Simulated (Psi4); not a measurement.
# SbHCl (SMILES [Cl][SbH]) at U-wB97X-D/def2-TZVPPD (core potential, sweep point 5)

What is the vertical ionisation energy of SbHCl at U-wB97X-D/def2-TZVPPD (core potential, sweep point 5)? 

The calculation is run with Psi4 1.11.

### 1 The molecule

The species is SbHCl (3 atoms), meant as a doublet with charge 0. As SMILES, `[Cl][SbH]`. The shape is that of a PBE0-D4/def2-TZVP optimisation.

Bond lengths: Cl1–Sb2 2.346 Å, Sb2–H3 1.717 Å. Angles: Cl1–Sb2–H3 93.4°.

### 2 A single-point energy at U-wB97X-D/def2-TZVPPD (core potential, sweep point 5)

File clhsb.inp:

```
memory 1600 mb

molecule mol {
  0 2
  Cl     1.433600     0.355900     0.815000
  Sb    -0.627500     0.630800    -0.272300
  H     -0.817000    -1.051500    -0.556000
  symmetry c1
}

set basis def2-TZVPPD
set reference uks
set puream true
set scf_type pk
set dft_radial_points 99
set dft_spherical_points 590
set maxiter 150

e = energy("wb97x-d")
```

The run is started by

```bash
psi4 -i clhsb.inp -o clhsb.out -n 1
```

clhsb.out:

```text
[...]
    !!!  WARNING: ECP capability is in beta. Please check occupations closely.  !!!
[...]
  Running in c1 symmetry.
[...]
  Nuclear repulsion =   98.280098234391332
[...]
  Multiplicity = 2
[...]
  Nalpha       = 21
  Nbeta        = 20
[...]
    Number of basis functions: 124
[...]
   @UKS iter   1:  -700.91029578424877   -1.41924e+00   6.08308e-03 DIIS/ADIIS
[...]
   @UKS iter   9:  -701.15035072149396   -2.20212e-07   6.73208e-07 DIIS
[...]
   @S^2 Observed:                7.526184184E-01
[...]
    Orbital Energies [Eh]
    ---------------------
    Alpha Occupied:
       1A   -101.685228     2A     -9.570901     3A     -7.315013
       4A     -7.310864     5A     -7.309213     6A     -5.860355
       7A     -4.084953     8A     -4.081805     9A     -4.077330
      10A     -1.429011    11A     -1.426899    12A     -1.424239
      13A     -1.420897    14A     -1.420296    15A     -0.910238
      16A     -0.664070    17A     -0.458220    18A     -0.424181
      19A     -0.424138    20A     -0.370343    21A     -0.293924
    Alpha Virtual:
      22A     -0.002321    23A      0.045401    24A      0.072167
      25A      0.097982    26A      0.100011    27A      0.100897
[...]
  @UKS Final Energy:  -701.15035072149396
   => Energetics <=
    Nuclear Repulsion Energy =             98.2800982343913319
    One-Electron Energy =               -1252.0769764016690715
    Two-Electron Energy =                 486.9699094802951436
    DFT Exchange-Correlation Energy =     -34.3230985256110728
    Empirical Dispersion Energy =          -0.0002835089003790
    VV10 Nonlocal Energy =                  0.0000000000000000
    Total Energy =                       -701.1503507214939646
[...]
 Multipole Moments:
 ------------------------------------------------------------------------------------
     Multipole            Electronic (a.u.)      Nuclear  (a.u.)        Total (a.u.)
 ------------------------------------------------------------------------------------
 L = 1.  Multiply by 2.5417464519 to convert [e a0] to [Debye]
 Dipole X            :        -35.0694704           34.1951032           -0.8743673
 Dipole Y            :          6.5980232           -6.4541366            0.1438867
 Dipole Z            :         -0.0000020           -0.0000000           -0.0000020
 Magnitude           :                                                    0.8861272
[...]
```

Run time: 19 s. Hardware: 1 thread of Intel Xeon Platinum 8559C (Emerald Rapids), shared host; peak memory 1 GiB.

### 3 The singlet cation, same level

File job.in:

```
memory 1600 MB

molecule geom {
  1 1
  Cl     1.433600     0.355900     0.815000
  Sb    -0.627500     0.630800    -0.272300
  H     -0.817000    -1.051500    -0.556000
  symmetry c1
}

set puream true
set scf_type pk
set dft_radial_points 99
set dft_spherical_points 590

e_tot, wfn = energy('wb97x-d/def2-TZVPPD', return_wfn=True)
```

The run is started by

```bash
psi4 -i job.in -o job.out -n 1
```

job.out:

```text
[...]
    !!!  WARNING: ECP capability is in beta. Please check occupations closely.  !!!
[...]
  Running in c1 symmetry.
[...]
  Nuclear repulsion =   98.280098234391332
[...]
  Multiplicity = 1
[...]
  Nalpha       = 20
  Nbeta        = 20
[...]
    Number of basis functions: 124
[...]
   @RKS iter   1:  -700.71748620608400   -1.22643e+00   4.87230e-03 ADIIS/DIIS
[...]
   @RKS iter   9:  -700.83842016217579   -6.85247e-08   3.49067e-07 DIIS
[...]
    Orbital Energies [Eh]
    ---------------------
    Doubly Occupied:
       1A   -101.925774     2A     -9.808807     3A     -7.553325
       4A     -7.549370     5A     -7.545951     6A     -6.146623
       7A     -4.377010     8A     -4.366637     9A     -4.358986
      10A     -1.718409    11A     -1.715970    12A     -1.709493
      13A     -1.702848    14A     -1.700634    15A     -1.138041
      16A     -0.905798    17A     -0.688776    18A     -0.651091
      19A     -0.638045    20A     -0.598486
[...]
  @RKS Final Energy:  -700.83842016217579
   => Energetics <=
    Nuclear Repulsion Energy =             98.2800982343913319
    One-Electron Energy =               -1241.4784314110256673
    Two-Electron Energy =                 476.5382998337183835
    DFT Exchange-Correlation Energy =     -34.1781033103594822
    Empirical Dispersion Energy =          -0.0002835089003790
    VV10 Nonlocal Energy =                  0.0000000000000000
    Total Energy =                       -700.8384201621757938
[...]
 Multipole Moments:
 ------------------------------------------------------------------------------------
     Multipole            Electronic (a.u.)      Nuclear  (a.u.)        Total (a.u.)
 ------------------------------------------------------------------------------------
 L = 1.  Multiply by 2.5417464519 to convert [e a0] to [Debye]
 Dipole X            :        -35.1417600           34.1951032           -0.9466569
 Dipole Y            :          6.4148606           -6.4541366           -0.0392759
 Dipole Z            :         -0.0000008           -0.0000000           -0.0000008
 Magnitude           :                                                    0.9474713
[...]
```

Wall time 14 s (1 thread of Intel Xeon Platinum 8559C (Emerald Rapids), shared host); peak memory 1 GiB.

### 4 What came out

Level: U-wB97X-D/def2-TZVPPD (core potential, sweep point 5).

```
                                          quantity          value
                       doublet SbHCl: total energy  -701.15035 Eh
                      doublet SbHCl: dipole moment         2.25 D
 doublet SbHCl: HOMO energy (highest over α and β)       -8.00 eV
  doublet SbHCl: LUMO energy (lowest over α and β)       -1.95 eV
                  doublet SbHCl: dispersion energy   -0.74 kJ/mol
                               doublet SbHCl: ⟨S²⟩          0.753
                      singlet cation: total energy  -700.83842 Eh
                       singlet cation: HOMO energy      -16.29 eV
                       singlet cation: LUMO energy       -9.03 eV
                     singlet cation: HOMO–LUMO gap        7.26 eV
                 singlet cation: dispersion energy   -0.74 kJ/mol
vertical ionisation energy (to the singlet cation)       8.488 eV
```

In words: The vertical ionisation energy comes to 8.49 eV (819 kJ/mol). Only the singlet of the ionised species was computed; a triplet could lie lower.
